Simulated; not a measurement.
# HfTiB4: a trial structure relaxed, part 2 of 3

Aim: relax a trial structure of HfTiB4 and see where it ends.

DFT PBE, scalar-relativistic, plane waves, PAW. Earlier steps stand in the parts before.

### 4 Spin check on a coarse mesh

input.yaml reads:

```yaml
crystal:
  lattice:
    - [5.1336951314, 0.0, 0.0]
    - [0.0, 5.1336951314, 0.0]
    - [0.0, 0.0, 5.1336951314]
  atoms:
    - { symbol: Hf, position: [0.5, 0.5, 0.5] }
    - { symbol: Ti, position: [0.0, 0.0, 0.0], spin: 1.0 }
    - { symbol: B, position: [0.2438242268, 0.2438242268, 0.2438242268] }
    - { symbol: B, position: [0.7561757732, 0.7561757732, 0.2438242268] }
    - { symbol: B, position: [0.7561757732, 0.2438242268, 0.7561757732] }
    - { symbol: B, position: [0.2438242268, 0.7561757732, 0.7561757732] }
basis:
  ecutwfc: 420
kpoints:
  mp_grid: { grid: [4, 4, 4] }
hamiltonian:
  xc: pbe
scf:
  occupations: { method: gaussian, width: 0.1 }
  lower_state_search: "off"
output:
  forces: true
  stress: true
  eigenvalues: true
  populations: true
magnetization:
  spin_polarized: true
```

On the command line:

```bash
$ dft run input.yaml --threads 1 --pin off --max-ram 2560MiB --backend cpu --events-out ev --progress --plain --runs-dir out
```

The log of the run (excerpt; [...] marks lines left out):

```text
[...]
SCF converged after 20 iterations
Magnetization: 1.6870 μB (25.8435 up, 24.1565 down)
Absolute magnetization: 1.6944 μB (∫|ρ↑−ρ↓|, with the PAW one-centre terms)
Spin contamination: 0.0109 ħ² per cell (⟨S²⟩ above its minimum at these occupations)
[...]
        0.000000      -0.000000      -0.557599
  P = ⅓ Tr σ = -0.5576 GPa (-5.576 kbar)
--- Band table (eV; the first three rows and the last of 20) ---
[...]
--- Löwdin populations: 6 sites ---
  site symbol       q [e]    m [muB]
     0     Hf     25.2394     0.2268
     1     Ti     11.1258     0.4960
     2      B      3.3884     0.2379
     3      B      3.3884     0.2379
     4      B      3.3884     0.2379
     5      B      3.3884     0.2379
  spilling = 0.001622 (of n_electrons = 50.000000)
```

Run time: 8.8 s. Hardware: 1 thread of Intel Xeon 6975P-C (Granite Rapids), shared host; peak memory 0.45 GiB.

Site by site:

| atom | moment in the atom's sphere (μB) | Löwdin electrons |
| --- | --- | --- |
| Hf1 | 0.12 | 25.24 |
| Ti2 | 0.34 | 11.13 |
| B3 | 0.15 | 3.39 |
| B4 | 0.15 | 3.39 |
| B5 | 0.15 | 3.39 |
| B6 | 0.15 | 3.39 |

The same cell is solved with trial moments on Ti. The largest site moment that stays is 0.34 μB and the cell's total 1.69 μB. The workflow keeps spin only above 0.25 μB on a site, so spin is kept from here on.

### 5 Full relaxation

The end of the coarse run is made exact in the group found at a tolerance of 0.06 Å and reduced to its primitive cell.

input.yaml reads:

```yaml
crystal:
  lattice:
    - [5.1336951314, 0.0, 0.0]
    - [0.0, 5.1336951314, 0.0]
    - [0.0, 0.0, 5.1336951314]
  atoms:
    - { symbol: Hf, position: [0.5, 0.5, 0.5], spin: 0.13 }
    - { symbol: Ti, position: [0.0, 0.0, 0.0], spin: 0.37 }
    - { symbol: B, position: [0.2438242268, 0.2438242268, 0.2438242268], spin: 0.16 }
    - { symbol: B, position: [0.7561757732, 0.7561757732, 0.2438242268], spin: 0.16 }
    - { symbol: B, position: [0.7561757732, 0.2438242268, 0.7561757732], spin: 0.16 }
    - { symbol: B, position: [0.2438242268, 0.7561757732, 0.7561757732], spin: 0.16 }
basis:
  ecutwfc: 420
kpoints:
  mp_grid: { grid: [8, 8, 8] }
hamiltonian:
  xc: pbe
scf:
  occupations: { method: gaussian, width: 0.1 }
output:
  forces: true
  stress: true
  eigenvalues: true
  populations: true
  write_density: true
  write_potential: true
  elf: true
  volumetric_format: npy
magnetization:
  spin_polarized: true
relax:
  adjacent_minimum: "off"
  f_tol: 0.01
  max_steps: 80
  cell: { stress_tol: 0.05 }
```

On the command line:

```bash
$ dft run input.yaml --threads 1 --pin off --max-ram 2560MiB --backend cpu --events-out ev --progress --plain --runs-dir out
```

The log of the run:

```text
Warning: RAYON_NUM_THREADS=1 ignored (pool sized by the plan → 1); use --threads N
Engine: dft, x86_64-unknown-linux-gnu
Pseudopotentials: kind: paw
Pseudopotential: Hf, paw, valence charge 26, recommended cutoff 420 eV (normal), Hf.paw
Pseudopotential: Ti, paw, valence charge 12, recommended cutoff 420 eV (normal), Ti.paw
Pseudopotential: B, paw, valence charge 3, recommended cutoff 420 eV (normal), B.paw
Functional definition: PBE
  parameter kappa = 0.804
  parameter beta = 0.06672455060314922
  exchange = pbe_x(kappa = kappa, mu = beta*pi^2/3)
  correlation = pbe_c(beta = beta)
Crystal: 6 atoms, lattice volume = 135.298 Å³
Basis set: ecut = 420 eV, 2601 PW (Γ), exchange–correlation on 72×72×72 points (8 copies of the dense FFT grid, shifted against one another)
Bands: 32, of which v1, the nominal top of the filled ones, is band 25 counted from 1 (24 counted from 0)
Symmetry: 24 space group operations
Space group: P-43m (ITA 215), of the structure as read, at distance tolerance 5.1e-5 Å
Magnetic group: BNS 215.70 (UNI 1572), of the structure as read, at distance tolerance 5.1e-5 Å
k-points: 35 of 512 (time reversal used)
Non-local potential: Hf, projectors of the file, l = 0: 3, l = 1: 2, l = 2: 2, l = 3: 3
Non-local potential: Ti, projectors of the file, l = 0: 3, l = 1: 2, l = 2: 3, l = 3: 1
Non-local potential: B, projectors of the file, l = 0: 2, l = 1: 2, l = 2: 1
PAW form: soft (Blöchl's): semilocal exchange-correlation on the pseudo side does not see the compensation charge
PAW one-centre angular grid: Hf, 590 points (default); XC on 64 Gauss nodes
PAW one-centre angular grid: Ti, 590 points (default); XC on 64 Gauss nodes
PAW one-centre angular grid: B, 110 points (default); XC on 64 Gauss nodes
Initial density: superposition of atomic densities (chi_scale 0.1, normalization cell, long waves kept (reshape's long-wave potential 0.02 eV rms))
Starting moments: Σ|m| = 1.14 μB on 6 of 6 sites
Initial wavefunctions: pseudopotential atomic-orbital guess
Functional: x = pbe(κ = 0.804, μ = 0.2195149727645171), c = pbe(β = 0.06672455060314922)
SCF iter   1: F=—  HF=-18826.499145 eV  |F-HF|=—  |Δ(HF+E_count)|=         —  Δρ=4.19e-2 (↑4.19e-2 ↓3.10e-2)  dr2=9.36e0  dr2_m=4.18e-2  M=1.266 μB ∫|m|=1.266 μB  β_m=0.30  ethr=3.10e-3  ⟨swp⟩=5.6  Hψ=8315  notcnv=0
Mixer restart at iter 1: flushing history
preconditioner: auto → Kerker (q_TF=auto, 2.311 Å⁻¹)  [metal: Δε(μ)=0.007 eV  Ē_g=8.433 eV  σ=0.100 eV  W_gap=0.04  n_scr=26 (ndim 8)  ℏωp=18.6 eV  f_vac=0.000  D(μ)=10.64/eV (n_scr^D=122)]
spin=Collinear: Kerker preconditioning applied to the charge; magnetization (m = ρ↑ − ρ↓) channel mixes plain (no charge-response kernel on spin).
SCF iter   2: F=—  HF=-18828.860196 eV  |F-HF|=—  |Δ(HF+E_count)|=    2.36e0  Δρ=2.74e-2 (↑2.74e-2 ↓2.02e-2)  dr2=3.49e0  dr2_m=1.91e-2  M=1.286 μB ∫|m|=1.286 μB  β_m=0.50  ethr=3.10e-3  ⟨swp⟩=2.8  Hψ=4883  notcnv=0  defer=96
SCF iter   3: F=—  HF=-18830.607810 eV  |F-HF|=—  |Δ(HF+E_count)|=    1.75e0  Δρ=1.06e-2 (↑1.06e-2 ↓8.90e-3)  dr2=6.01e-1  dr2_m=1.04e-3  M=1.253 μB ∫|m|=1.255 μB  β_m=0.73  ethr=3.10e-3  ⟨swp⟩=2.9  Hψ=3517  notcnv=0  defer=96
SCF iter   4: F=—  HF=-18830.735880 eV  |F-HF|=—  |Δ(HF+E_count)|=   1.28e-1  Δρ=2.58e-3 (↑2.58e-3 ↓2.53e-3)  dr2=5.55e-2  dr2_m=6.90e-4  M=1.328 μB ∫|m|=1.330 μB  β_m=0.71  ethr=1.20e-3  ⟨swp⟩=2.9  Hψ=3728  notcnv=0  defer=96
SCF iter   5: F=—  HF=-18830.739832 eV  |F-HF|=—  |Δ(HF+E_count)|=         —  Δρ=1.75e-3 (↑1.57e-3 ↓1.75e-3)  dr2=8.71e-3  dr2_m=1.52e-3  M=1.452 μB ∫|m|=1.454 μB  β_m=0.71  ethr=1.11e-4  ⟨swp⟩=2.0  Hψ=4480  notcnv=0  defer=97
Mixer restart at iter 5: flushing history
SCF iter   6: F=—  HF=-18830.746495 eV  |F-HF|=—  |Δ(HF+E_count)|=   6.66e-3  Δρ=1.69e-3 (↑1.22e-3 ↓1.69e-3)  dr2=5.03e-3  dr2_m=1.41e-3  M=1.548 μB ∫|m|=1.550 μB  β_m=0.62  ethr=1.74e-5  ⟨swp⟩=2.0  Hψ=3994  notcnv=0  defer=97
SCF iter   7: F=—  HF=-18830.744832 eV  |F-HF|=—  |Δ(HF+E_count)|=   1.66e-3  Δρ=1.20e-3 (↑7.94e-4 ↓1.20e-3)  dr2=1.37e-3  dr2_m=8.01e-4  M=1.564 μB ∫|m|=1.566 μB  β_m=0.81  ethr=1.01e-5  ⟨swp⟩=2.0  Hψ=4015  notcnv=0  defer=97
SCF iter   8: F=—  HF=-18830.747235 eV  |F-HF|=—  |Δ(HF+E_count)|=   2.40e-3  Δρ=3.82e-4 (↑3.19e-4 ↓3.82e-4)  dr2=1.94e-4  dr2_m=8.96e-5  M=1.627 μB ∫|m|=1.630 μB  β_m=0.91  ethr=2.73e-6  ⟨swp⟩=2.0  Hψ=3913  notcnv=0  defer=97
SCF iter   9: F=—  HF=-18830.747364 eV  |F-HF|=—  |Δ(HF+E_count)|=   1.30e-4  Δρ=1.35e-4 (↑1.35e-4 ↓1.16e-4)  dr2=8.14e-5  dr2_m=2.33e-6  M=1.633 μB ∫|m|=1.637 μB  β_m=0.79  ethr=3.88e-7  ⟨swp⟩=2.0  Hψ=3983  notcnv=0  defer=97
SCF iter  10: F=—  HF=-18830.747372 eV  |F-HF|=—  |Δ(HF+E_count)|=   7.69e-6  Δρ=6.06e-5 (↑3.67e-5 ↓6.06e-5)  dr2=1.87e-5  dr2_m=9.51e-7  M=1.635 μB ∫|m|=1.639 μB  β_m=0.89  ethr=1.63e-7  ⟨swp⟩=2.0  Hψ=3994  notcnv=0  defer=97
SCF iter  11: F=—  HF=-18830.747379 eV  |F-HF|=—  |Δ(HF+E_count)|=   6.60e-6  Δρ=2.25e-5 (↑2.25e-5 ↓1.57e-5)  dr2=2.85e-6  dr2_m=1.30e-7  M=1.634 μB ∫|m|=1.637 μB  β_m=0.95  ethr=3.73e-8  ⟨swp⟩=2.1  Hψ=2908  notcnv=0  defer=97
SCF iter  12: F=—  HF=-18830.747379 eV  |F-HF|=—  |Δ(HF+E_count)|=   3.40e-7  Δρ=9.45e-6 (↑6.90e-6 ↓9.45e-6)  dr2=6.64e-7  dr2_m=8.45e-9  M=1.633 μB ∫|m|=1.637 μB  β_m=0.97  ethr=5.70e-9  ⟨swp⟩=2.3  Hψ=2950  notcnv=0  defer=97
SCF iter  13: F=—  HF=-18830.747379 eV  |F-HF|=—  |Δ(HF+E_count)|=   1.98e-7  Δρ=2.35e-6 (↑2.17e-6 ↓2.35e-6)  dr2=5.22e-8  dr2_m=5.74e-11  M=1.633 μB ∫|m|=1.637 μB  β_m=0.99  ethr=1.33e-9  ⟨swp⟩=2.0  Hψ=2701  notcnv=0  defer=97
SCF iter  14: F=-18830.747379 eV  HF=-18830.747379 eV  |F-HF|=2.04e-10  |Δ(HF+E_count)|=   1.07e-8  Δρ=3.95e-7 (↑3.95e-7 ↓3.32e-7)  dr2=6.56e-10  dr2_m=2.70e-11  M=1.633 μB ∫|m|=1.637 μB  ethr=1.04e-10  ⟨swp⟩=13.0  Hψ=14663  notcnv=0
SCF 1 converged in 14 iterations: F = -18830.747379 eV  dr2 = 6.56e-10
relax step   1: F+E_penalty+E_count = -18830.74737924 eV  Δ(F+E_penalty+E_count) = +0.000e0 eV  max|allowed force component| = 1.368e-2 eV/Å  Δτ_max = 0.0000 Å  P = -0.493 GPa  Ω = 135.298 Å³  (14 SCF iters, dr2 threshold 1.00e-7 eV, accepted)
[... 19 lines left out ...]
relax step   2: F+E_penalty+E_count = -18830.74992430 eV  Δ(F+E_penalty+E_count) = -2.545e-3 eV  max|allowed force component| = 1.669e-2 eV/Å  Δτ_max = 0.0000 Å  P = -0.030 GPa  Ω = 134.026 Å³  energy of the carried Pulay correction = +4.605e-4 eV  (10 SCF iters, dr2 threshold 6.00e-7 eV, accepted)
[... 13 lines left out ...]
relax step   3: F+E_penalty+E_count = -18830.75003065 eV  Δ(F+E_penalty+E_count) = -1.064e-4 eV  max|allowed force component| = 7.037e-3 eV/Å  Δτ_max = 0.0019 Å  P = +0.001 GPa  Ω = 133.933 Å³  energy of the carried Pulay correction = +4.941e-4 eV  (8 SCF iters, dr2 threshold 1.74e-8 eV, accepted)
[... 14 lines left out ...]
relax step   4: F+E_penalty+E_count = -18830.74956112 eV  Δ(F+E_penalty+E_count) = +4.695e-4 eV  max|allowed force component| = 6.989e-3 eV/Å  Δτ_max = 0.0000 Å  P = -0.002 GPa  Ω = 133.933 Å³  stress off target by 1.75e-3 GPa  SCF on the basis re-selected at this cell (its energy is not comparable with the rows above)  (8 SCF iters)
basis re-selected at this cell: Δ(F+E_penalty+E_count) = +4.695e-4 eV, ΔP = -0.003 GPa vs the last step (what re-selecting the basis moved, of the pressure what is left beyond the Pulay correction that the steps carried, after the strain that the cell walked since its last selection, with what the two solves' SCF thresholds leave and, on support functions, any second-order correction that the steps lacked; it is no measure of the basis error at this ecutwfc). This SCF's stress stands 1.75e-3 GPa from its target on what of the cell is left free (relax.cell.stress_tol is 5.00e-2 GPa) and its largest allowed force component is 6.99e-3 eV/Å (relax.f_tol is 1.00e-2 eV/Å): within both
SCF converged after 8 iterations
Magnetization: 1.6764 μB (25.8382 up, 24.1618 down)
Absolute magnetization: 1.6811 μB (∫|ρ↑−ρ↓|, with the PAW one-centre terms)
Spin contamination: 0.0139 ħ² per cell (⟨S²⟩ above its minimum at these occupations)
Per-site moments (μB) at R_I (Å): [(0.11864752480056051, 0.937231069611224), (0.3244479215812161, 0.8905215550371665), (0.14546887264475852, 0.8905215550371667), (0.1454688726447581, 0.8905215550371665), (0.14546887264475833, 0.8905215550371665), (0.14546887264475825, 0.8905215550371665)]
Free energy (F): -18830.749561 eV
Harris-Foulkes:  -18830.749561 eV  (|F-HF|=3.64e-12)
Internal energy: -18830.696556 eV  (E = F + TS)
E sigma→0 (E₀):  -18830.723059 eV
Entropy (-TS):   -0.053005 eV (-8.834 meV/atom)
Fermi energy:    4.519549 eV
--- Per-component energies (eV) ---
  E_band       = -581.447687
  E_kinetic    = 851.522967
  E_local      = -9462.177717  (includes V_loc(G=0)·N_el)
  E_nonlocal   = -1175.272286
  E_hartree    = 4242.420476
  E_xc         = -509.735551
  E_vxc        = -518.478598  (∫ρ·V_xc dr)
  E_paw        = -8290.535989  (= ΣΔE_a)
  E_vpaw       = 1238.116794  (= ΣTr[D̂ρ^β])
  E_aug_tail   = 0.000100  (compensation charges beyond the density's cutoff)
  E_ewald      = -4486.918556
  E_smearing   = -0.053005  (= −TS)
  E_closure    = -0.000000  (closes the sum)
  Σ components = -18830.749561   (vs F -18830.749561, Δ=0.00e0)
--- Forces (eV/Å), atoms counted from 1 ---
  atom   1  Hf    -0.00000000     0.00000000    -0.00000000
  atom   2  Ti    -0.00000000     0.00000000    -0.00000000
  atom   3  B      0.00698863     0.00698863     0.00698863
  atom   4  B     -0.00698863    -0.00698863     0.00698863
  atom   5  B     -0.00698863     0.00698863    -0.00698863
  atom   6  B      0.00698863    -0.00698863    -0.00698863
  max |Σ_I F_I| component: 1.82e-17 eV/Å
--- Stress (GPa, compression-positive) ---
       -0.001754       0.000000      -0.000000
        0.000000      -0.001754       0.000000
       -0.000000       0.000000      -0.001754
  P = ⅓ Tr σ = -0.0018 GPa (-0.018 kbar)
--- Band table (eV; the first three rows and the last of 70) ---
  k-point 0 ↑: bands = ["-56.5046", "-51.6457", "-27.9489", "-27.9489", "-27.9489", "-25.2450", "-25.2450", "-25.2450", "-6.4638", "-6.4638", "-6.4638", "-6.4508", "-6.4462", "-6.4462", "-6.4462", "-2.5186", "0.2962", "0.2962", "0.2962", "2.8028", "2.8028", "2.8769", "3.9474", "3.9474", "3.9474", "6.4708", "6.4708", "6.4708", "6.5304", "6.5304", "6.7923", "6.7923"]
[... 3 lines left out ...]
--- Relaxed structure (3 steps of the walk, 3 accepted, 1 SCFs on fresh bases) ---
  F+E_penalty+E_count = -18830.74956112 eV   max|allowed force component| = 6.989e-3 eV/Å   (the final SCF, on the basis selected at the relaxed cell)
  cell:  # Å, volume = 133.9333 Å³
    - [5.116380459892331, 1.6049416203226964e-34, 3.0493890786131233e-34]
    - [9.62964972193618e-35, 5.116380459892331, -7.382731453484404e-34]
    - [4.333342374871281e-34, -8.024708101613482e-34, 5.116380459892331]
  atoms:
    - { symbol: Hf, position: [0.5, 0.5, 0.5] }
    - { symbol: Ti, position: [-4.399861051731817e-22, 6.709788103891736e-21, -7.039777682771706e-21] }
    - { symbol: B, position: [0.2436110726987681, 0.2436110726987681, 0.2436110726987681] }
    - { symbol: B, position: [0.756388927301232, 0.756388927301232, 0.2436110726987681] }
    - { symbol: B, position: [0.756388927301232, 0.2436110726987681, 0.756388927301232] }
    - { symbol: B, position: [0.2436110726987681, 0.756388927301232, 0.756388927301232] }
--- Löwdin populations: 6 sites ---
  site symbol       q [e]    m [muB]
     0     Hf     25.2419     0.2276
     1     Ti     11.1311     0.4746
     2      B      3.3866     0.2403
     3      B      3.3866     0.2403
     4      B      3.3866     0.2403
     5      B      3.3866     0.2403
  spilling = 0.001614 (of n_electrons = 50.000000)
```

Wall time 81 s (1 thread of Intel Xeon 6975P-C (Granite Rapids), shared host); peak memory 0.61 GiB.

The steps of the relaxation:

| step | energy from step 1 (eV/cell) | largest force component (eV/Å) | pressure (GPa) | volume (Å³) |
| --- | --- | --- | --- | --- |
| 1 | 0.0000 | 0.0137 | -0.49 | 135.30 |
| 2 | -0.0025 | 0.0167 | -0.03 | 134.03 |
| 3 | -0.0027 | 0.0070 | 0.00 | 133.93 |
| 4 | -0.0022 | 0.0070 | 0.00 | 133.93 |

Step 1 is the start. Step 4 repeats the geometry before it on a plane-wave basis chosen anew for that cell, so its energy need not be comparable with the rows above.

|  | before | after | change |
| --- | --- | --- | --- |
| a (Å) | 5.134 | 5.116 | -0.3 % |
| b (Å) | 5.134 | 5.116 | -0.3 % |
| c (Å) | 5.134 | 5.116 | -0.3 % |
| volume (Å³/atom) | 22.55 | 22.32 | -1.0 % |
| shortest distance (Å) | 2.168 | 2.159 | -0.4 % |
| space group (0.01 Å) | P-43m | P-43m | same |

The run keeps the 24 symmetry operations of the start, so it could not have lowered the symmetry.

Per atom:

| atom | moment in the atom's sphere (μB) | Löwdin electrons |
| --- | --- | --- |
| Hf1 | 0.12 | 25.24 |
| Ti2 | 0.32 | 11.13 |
| B3 | 0.15 | 3.39 |
| B4 | 0.15 | 3.39 |
| B5 | 0.15 | 3.39 |
| B6 | 0.15 | 3.39 |

Density in a lattice plane of the grid's cell (edges 5.12 and 5.12 Å, at 0.244 of the third edge), which holds B.

Values in e/Å³, 12 rows by 12 columns:
```
0.14 0.09 0.07 0.06 0.04 0.04 0.05 0.11 0.23 0.38 0.41 0.27
0.16 0.07 0.04 0.03 0.03 0.04 0.09 0.22 0.43 0.57 0.71 0.41
0.14 0.06 0.03 0.03 0.04 0.06 0.13 0.35 0.62 0.39 0.57 0.38
0.09 0.04 0.03 0.04 0.05 0.07 0.15 0.36 0.67 0.62 0.43 0.23
0.06 0.04 0.04 0.06 0.07 0.10 0.15 0.25 0.36 0.35 0.22 0.11
0.04 0.05 0.09 0.13 0.15 0.15 0.15 0.15 0.15 0.13 0.09 0.05
0.06 0.11 0.22 0.35 0.36 0.25 0.15 0.10 0.07 0.06 0.04 0.04
0.09 0.23 0.43 0.62 0.67 0.36 0.15 0.07 0.05 0.04 0.03 0.04
0.14 0.38 0.57 0.39 0.62 0.35 0.13 0.06 0.04 0.03 0.03 0.06
0.16 0.41 0.71 0.57 0.43 0.22 0.09 0.04 0.03 0.03 0.04 0.07
0.14 0.27 0.41 0.38 0.23 0.11 0.05 0.04 0.04 0.06 0.07 0.09
0.12 0.14 0.16 0.14 0.09 0.06 0.04 0.06 0.09 0.14 0.16 0.14
```
Columns run along the first of these edges and rows up along the second, over one cell in 12 and 12 even steps from the bottom left corner. Atoms in the plane (fractional): B at (0.24, 0.24), B at (0.76, 0.76).

ELF in the same plane.

Ten even steps from '0' (0.03) to '9' (0.92):
```
000123332110123567898741
200001111001235667899974
420000000012456654589997
631000000013578741037998
742100000013689862004788
631100000012589986213677
421000000001368999755665
210011110000136899987654
101122321000013578876532
011345654200000245654311
123567887531000012322110
245678999863100001111001
456655799986310000000012
677631268998521000000113
788740026898631000000124
689973014787531000000013
479998545665421000000002
247999876653210011110000
014789876532101123332100
001356764311011346765310
```
Columns run along the first of these edges and rows up along the second, over one cell in 24 and 20 even steps from the bottom left corner. Atoms in the plane (fractional): B at (0.24, 0.24), B at (0.76, 0.76).

Both are smooth fields of the valence electrons: close to the nuclei they are not physical.

Spin density (up less down) in a lattice plane of the grid's cell (edges 5.12 and 5.12 Å, at 0.244 of the third edge), which holds B.

Values in e/Å³, 12 rows by 12 columns:
```
0.01 0.01 0.00 0.00 0.00 0.00 0.00 0.00 0.00 0.03 0.04 0.03
0.01 0.00 0.00 0.00 0.00 0.00 0.00 0.01 0.01 0.04 0.09 0.04
0.01 0.00 0.00 0.00 0.00 0.00 0.01 0.03 0.06 0.03 0.04 0.03
0.00 0.00 0.00 0.00 0.00 0.00 0.01 0.04 0.08 0.06 0.01 0.00
0.00 0.00 0.00 0.00 0.00 0.00 0.01 0.02 0.04 0.03 0.01 0.00
0.00 0.00 0.00 0.01 0.01 0.01 0.00 0.01 0.01 0.01 0.00 0.00
0.00 0.00 0.01 0.03 0.04 0.02 0.01 0.00 0.00 0.00 0.00 0.00
0.00 0.00 0.01 0.06 0.08 0.04 0.01 0.00 0.00 0.00 0.00 0.00
0.01 0.03 0.04 0.03 0.06 0.03 0.01 0.00 0.00 0.00 0.00 0.00
0.01 0.04 0.09 0.04 0.01 0.01 0.00 0.00 0.00 0.00 0.00 0.00
0.01 0.03 0.04 0.03 0.00 0.00 0.00 0.00 0.00 0.00 0.00 0.01
0.01 0.01 0.01 0.01 0.00 0.00 0.00 0.00 0.00 0.01 0.01 0.01
```
Columns run along the first of these edges and rows up along the second, over one cell in 12 and 12 even steps from the bottom left corner. Atoms in the plane (fractional): B at (0.24, 0.24), B at (0.76, 0.76).

The highest ELF values outside the cores: 0.96 on the B–Ti line, 0.7 Å from B; 0.96 in the shell around B, 0.7 Å from B.

(Part 2 of 3 ends here.)
